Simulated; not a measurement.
# EuS (Pm-3m): from the first guess to the electronic structure

Aim: bring EuS (Pm-3m) to zero pressure, then compute its bands, density of states and charges.

Program: an electronic-structure code. Level of theory: DFT PBE, scalar-relativistic, plane waves, PAW. These are calculated values, not measurements.

### 1 The system as given

The structure is cubic, space group Pm-3m (No. 221). The conventional cell has a = 3.650 Å, b = 3.650 Å, c = 3.650 Å, α = 90.00°, β = 90.00°, γ = 90.00°. Eu (site symmetry m-3m) is surrounded by 8 S at 3.16 Å. S (site symmetry m-3m) has 8 Eu at 3.16 Å as nearest neighbours.

Structure file:

```xyz
2
Lattice="3.6498 0.0000 0.0000 0.0000 3.6498 0.0000 0.0000 0.0000 3.6498" Properties=species:S:1:pos:R:3 pbc="T T T"
Eu    0.0000    0.0000    0.0000
S     1.8249    1.8249    1.8249
```

The moments start at Eu 7.00 μB.

### 2 At the starting volume

The input, input.yaml:

```yaml
crystal:
  lattice:
    - [3.64980962, 0.0, 0.0]
    - [0.0, 3.64980962, 0.0]
    - [0.0, 0.0, 3.64980962]
  atoms:
    - { symbol: Eu, position: [0.0, 0.0, 0.0], spin: 7.0 }
    - { symbol: S, position: [0.5, 0.5, 0.5] }
basis:
  ecutwfc: 420
  ecutrho_ratio: 4
kpoints:
  mp_grid: { grid: [10, 10, 10] }
hamiltonian:
  xc: pbe
scf:
  occupations: { method: gaussian, width: 0.05 }
output:
  forces: true
  stress: true
  eigenvalues: true
  populations: true
magnetization:
  spin_polarized: true
```

Started as:

```
> dft run input.yaml --threads 1 --pin off --max-ram 2560MiB --backend cpu --events-out ev --progress --plain --runs-dir out
```

Log, shortened:

```text
Warning: RAYON_NUM_THREADS=1 ignored (pool sized by the plan → 1); use --threads N
Eu: projections on atomic orbitals take those of the free atom [Kr 4d10] 4f7 5s2 5p6 5d0 6s2, of charge +0.00 (hamiltonian.pseudopotentials.projection_atoms); the dataset's partial waves leave at most 1.0e-3 of an orbital's norm unspanned inside its sphere
[...]
Pseudopotentials: kind: paw
Pseudopotential: Eu, paw, valence charge 17, recommended cutoff 420 eV (normal), Eu.paw
Pseudopotential: S, paw, valence charge 6, recommended cutoff 420 eV (normal), S.paw
Functional definition: PBE
[...]
Crystal: 2 atoms, lattice volume = 48.620 Å³
Basis set: ecut = 420 eV, 949 PW (Γ), exchange–correlation on 50×50×50 points (8 copies of the dense FFT grid, shifted against one another)
Bands: 19, of which v1, the nominal top of the filled ones, is band 12 counted from 1 (11 counted from 0)
Symmetry: 48 space group operations
Space group: Pm-3m (ITA 221), of the structure as read, at distance tolerance 3.6e-5 Å
Magnetic group: BNS 221.92 (UNI 1594), of the structure as read, at distance tolerance 3.6e-5 Å
k-points: 56 of 1000
[...]
Starting moments: Σ|m| = 7 μB on 1 of 2 sites
[...]
SCF iter   1: F=—  HF=-9671.251058 eV  |F-HF|=—  |Δ(HF+E_count)|=         —  Δρ=3.99e-2 (↑3.99e-2 ↓2.37e-2)  dr2=7.56e-1  dr2_m=3.51e-1  M=6.971 μB ∫|m|=7.071 μB  β_m=0.30  ethr=3.10e-3  ⟨swp⟩=5.9  Hψ=10199  notcnv=0
[...]
SCF iter  13: F=-9672.199632 eV  HF=-9672.199632 eV  |F-HF|=4.83e-9  |Δ(HF+E_count)|=   9.27e-9  Δρ=3.71e-6 (↑3.71e-6 ↓1.06e-7)  dr2=5.46e-9  dr2_m=1.46e-9  M=7.000 μB ∫|m|=7.140 μB  ethr=3.36e-11  ⟨swp⟩=5.5  Hψ=8784  notcnv=0
[...]
SCF converged after 13 iterations
Magnetization: 7.0000 μB (15.0000 up, 8.0000 down)
Absolute magnetization: 7.1395 μB (∫|ρ↑−ρ↓|, with the PAW one-centre terms)
Spin contamination: 0.0130 ħ² per cell (⟨S²⟩ above its minimum at these occupations)
Per-site moments (μB) at R_I (Å): [(6.8569561856603825, 1.303841488082442), (-0.06394542938221287, 1.303841488082442)]
Free energy (F): -9672.199632 eV
[...]
E sigma→0 (E₀):  -9672.199190 eV
Entropy (-TS):   -0.000883 eV (-0.442 meV/atom)
Fermi energy:    11.367325 eV
[...]
--- Forces (eV/Å), atoms counted from 1 ---
  atom   1  Eu    -0.00000000     0.00000000     0.00000000
  atom   2  S      0.00000000     0.00000000     0.00000000
[...]
--- Stress (GPa, compression-positive) ---
       -2.994974       0.000000       0.000000
        0.000000      -2.994974       0.000000
        0.000000       0.000000      -2.994974
  P = ⅓ Tr σ = -2.9950 GPa (-29.950 kbar)
--- Band table (eV; the first three rows and the last of 112) ---
  k-point 0 ↑: bands = ["-30.2135", "-8.8219", "-8.8219", "-8.8219", "-1.9623", "9.2759", "9.2759", "9.2759", "10.7918", "10.7918", "11.0067", "11.0067", "11.0067", "11.1367", "11.3396", "11.3396", "11.3396", "12.5203", "15.7597"]
[...]
--- Löwdin populations: 2 sites ---
  site symbol       q [e]    m [muB]
     0     Eu     16.6802     7.0803
     1      S      6.2813    -0.0898
  spilling = 0.001673 (of n_electrons = 23.000000)
```

Run time: 6 s. Hardware: 1 thread of Intel Xeon 6975P-C (Granite Rapids), shared host; peak memory 0.46 GiB.

In short: volume 24.310 Å³/atom, pressure -2.99 GPa, metallic, moments in the atoms' spheres Eu 6.86; S -0.06 μB.

### 3 Stepping to 23.824 Å³/atom

Changes to input.yaml since step 2:

```diff
@@ -2,7 +2,7 @@
   lattice:
-    - [3.64980962, 0.0, 0.0]
-    - [0.0, 3.64980962, 0.0]
-    - [0.0, 0.0, 3.64980962]
+    - [3.6253548305, 0.0, 0.0]
+    - [0.0, 3.6253548305, 0.0]
+    - [0.0, 0.0, 3.6253548305]
   atoms:
-    - { symbol: Eu, position: [0.0, 0.0, 0.0], spin: 7.0 }
+    - { symbol: Eu, position: [0.0, 0.0, 0.0], spin: 7.54 }
     - { symbol: S, position: [0.5, 0.5, 0.5] }
```

Started as:

```
> dft run input.yaml --threads 1 --pin off --max-ram 2560MiB --backend cpu --events-out ev --progress --plain --runs-dir out
```

Log, shortened:

```text
Warning: where an SCF of this run starts from atoms to list the orders of its open shells, Eu (site 0, from 0) starts with 6.32 μB on its 4f shell and 0.68 μB on its 5d shell, in the place of the 7.54 μB that the deck gives it: its open shells can hold no more by Hund's first rule. To [...]
Warning: RAYON_NUM_THREADS=1 ignored (pool sized by the plan → 1); use --threads N
Eu: projections on atomic orbitals take those of the free atom [Kr 4d10] 4f7 5s2 5p6 5d0 6s2, of charge +0.00 (hamiltonian.pseudopotentials.projection_atoms); the dataset's partial waves leave at most 1.0e-3 of an orbital's norm unspanned inside its sphere
[...]
[... 4 set-up lines as earlier in the session ...]
[...]
Crystal: 2 atoms, lattice volume = 47.649 Å³
Basis set: ecut = 420 eV, 925 PW (Γ), exchange–correlation on 50×50×50 points (8 copies of the dense FFT grid, shifted against one another)
[...]
Spin contamination: 0.0132 ħ² per cell (⟨S²⟩ above its minimum at these occupations)
Per-site moments (μB) at R_I (Å): [(6.848668012777514, 1.2951053696400714), (-0.06303233327700236, 1.2951053696400714)]
Free energy (F): -9672.215118 eV
[...]
E sigma→0 (E₀):  -9672.214637 eV
Entropy (-TS):   -0.000962 eV (-0.481 meV/atom)
Fermi energy:    11.652370 eV
[...]
--- Forces (eV/Å), atoms counted from 1 ---
  atom   1  Eu    -0.00000000    -0.00000000     0.00000000
  atom   2  S      0.00000000     0.00000000    -0.00000000
[...]
--- Stress (GPa, compression-positive) ---
       -2.095498       0.000000       0.000000
        0.000000      -2.095498       0.000000
        0.000000       0.000000      -2.095498
  P = ⅓ Tr σ = -2.0955 GPa (-20.955 kbar)
--- Band table (eV; the first three rows and the last of 112) ---
  k-point 0 ↑: bands = ["-29.9199", "-8.5175", "-8.5175", "-8.5175", "-1.7624", "9.5412", "9.5412", "9.5412", "11.0120", "11.0120", "11.2796", "11.2796", "11.2796", "11.4154", "11.6303", "11.6303", "11.6303", "12.9352", "16.0941", "16.0941"]
[...]
--- Löwdin populations: 2 sites ---
  site symbol       q [e]    m [muB]
     0     Eu     16.7005     7.0800
     1      S      6.2614    -0.0897
  spilling = 0.001656 (of n_electrons = 23.000000)
```

Wall time 6.4 s (1 thread of Intel Xeon 6975P-C (Granite Rapids), shared host); peak memory 0.46 GiB.

Read off: volume 23.824 Å³/atom, pressure -2.10 GPa, no gap, moments in the atoms' spheres Eu 6.85; S -0.06 μB.

### 4 Stepping to 22.869 Å³/atom

Changes to input.yaml since step 3:

```diff
@@ -2,7 +2,7 @@
   lattice:
-    - [3.6253548305, 0.0, 0.0]
-    - [0.0, 3.6253548305, 0.0]
-    - [0.0, 0.0, 3.6253548305]
+    - [3.5762531947, 0.0, 0.0]
+    - [0.0, 3.5762531947, 0.0]
+    - [0.0, 0.0, 3.5762531947]
   atoms:
-    - { symbol: Eu, position: [0.0, 0.0, 0.0], spin: 7.54 }
+    - { symbol: Eu, position: [0.0, 0.0, 0.0], spin: 7.53 }
     - { symbol: S, position: [0.5, 0.5, 0.5] }
```

Started as:

```
> dft run input.yaml --threads 1 --pin off --max-ram 2560MiB --backend cpu --events-out ev --progress --plain --runs-dir out
```

Log, shortened:

```text
Warning: where an SCF of this run starts from atoms to list the orders of its open shells, Eu (site 0, from 0) starts with 6.32 μB on its 4f shell and 0.68 μB on its 5d shell, in the place of the 7.53 μB that the deck gives it: its open shells can hold no more by Hund's first rule. To [...]
Warning: RAYON_NUM_THREADS=1 ignored (pool sized by the plan → 1); use --threads N
Eu: projections on atomic orbitals take those of the free atom [Kr 4d10] 4f7 5s2 5p6 5d0 6s2, of charge +0.00 (hamiltonian.pseudopotentials.projection_atoms); the dataset's partial waves leave at most 1.0e-3 of an orbital's norm unspanned inside its sphere
[...]
[... 4 set-up lines as earlier in the session ...]
[...]
Crystal: 2 atoms, lattice volume = 45.739 Å³
Basis set: ecut = 420 eV, 895 PW (Γ), exchange–correlation on 48×48×48 points (8 copies of the dense FFT grid, shifted against one another)
[...]
Spin contamination: 0.0138 ħ² per cell (⟨S²⟩ above its minimum at these occupations)
Per-site moments (μB) at R_I (Å): [(6.831076635933642, 1.2775645232523756), (-0.061340651207246154, 1.2775645232523756)]
Free energy (F): -9672.228144 eV
[...]
E sigma→0 (E₀):  -9672.227572 eV
Entropy (-TS):   -0.001144 eV (-0.572 meV/atom)
Fermi energy:    12.238705 eV
[...]
--- Forces (eV/Å), atoms counted from 1 ---
  atom   1  Eu    -0.00000000    -0.00000000     0.00000000
  atom   2  S      0.00000000    -0.00000000    -0.00000000
[...]
--- Stress (GPa, compression-positive) ---
       -0.015924       0.000000       0.000000
        0.000000      -0.015924       0.000000
       -0.000000       0.000000      -0.015924
  P = ⅓ Tr σ = -0.0159 GPa (-0.159 kbar)
--- Band table (eV; the first three rows and the last of 112) ---
  k-point 0 ↑: bands = ["-29.3138", "-7.8874", "-7.8874", "-7.8874", "-1.3447", "10.0963", "10.0963", "10.0963", "11.4681", "11.4681", "11.8413", "11.8413", "11.8413", "11.9903", "12.2318", "12.2318", "12.2318", "13.8090", "16.7877", "16.7877"]
[...]
--- Löwdin populations: 2 sites ---
  site symbol       q [e]    m [muB]
     0     Eu     16.7430     7.0796
     1      S      6.2195    -0.0898
  spilling = 0.001631 (of n_electrons = 23.000000)
```

It took 5.3 s on 1 thread of Intel Xeon 6975P-C (Granite Rapids), shared host; peak memory 0.46 GiB.

Result: volume 22.869 Å³/atom, pressure -0.02 GPa, no gap, moments in the atoms' spheres Eu 6.83; S -0.06 μB.

### 5 The way to zero pressure

```csv
step,level,mesh,relaxed,volume (Å³/atom),pressure (GPa)
2,PBE,10×10×10,nothing,24.310,-2.99
3,PBE,10×10×10,nothing,23.824,-2.10
4,PBE,10×10×10,nothing,22.869,-0.02
```

The cell before and after:

| cell as typed | before | after | change |
| --- | --- | --- | --- |
| a (Å) | 3.650 | 3.576 | -2.0 % |
| b (Å) | 3.650 | 3.576 | -2.0 % |
| c (Å) | 3.650 | 3.576 | -2.0 % |
| volume (Å³/atom) | 24.310 | 22.869 | -5.9 % |
| shortest distance (Å) | 3.161 | 3.097 | -2.0 % |
| space group | Pm-3m | Pm-3m | same |

[end of part 1 of 2]
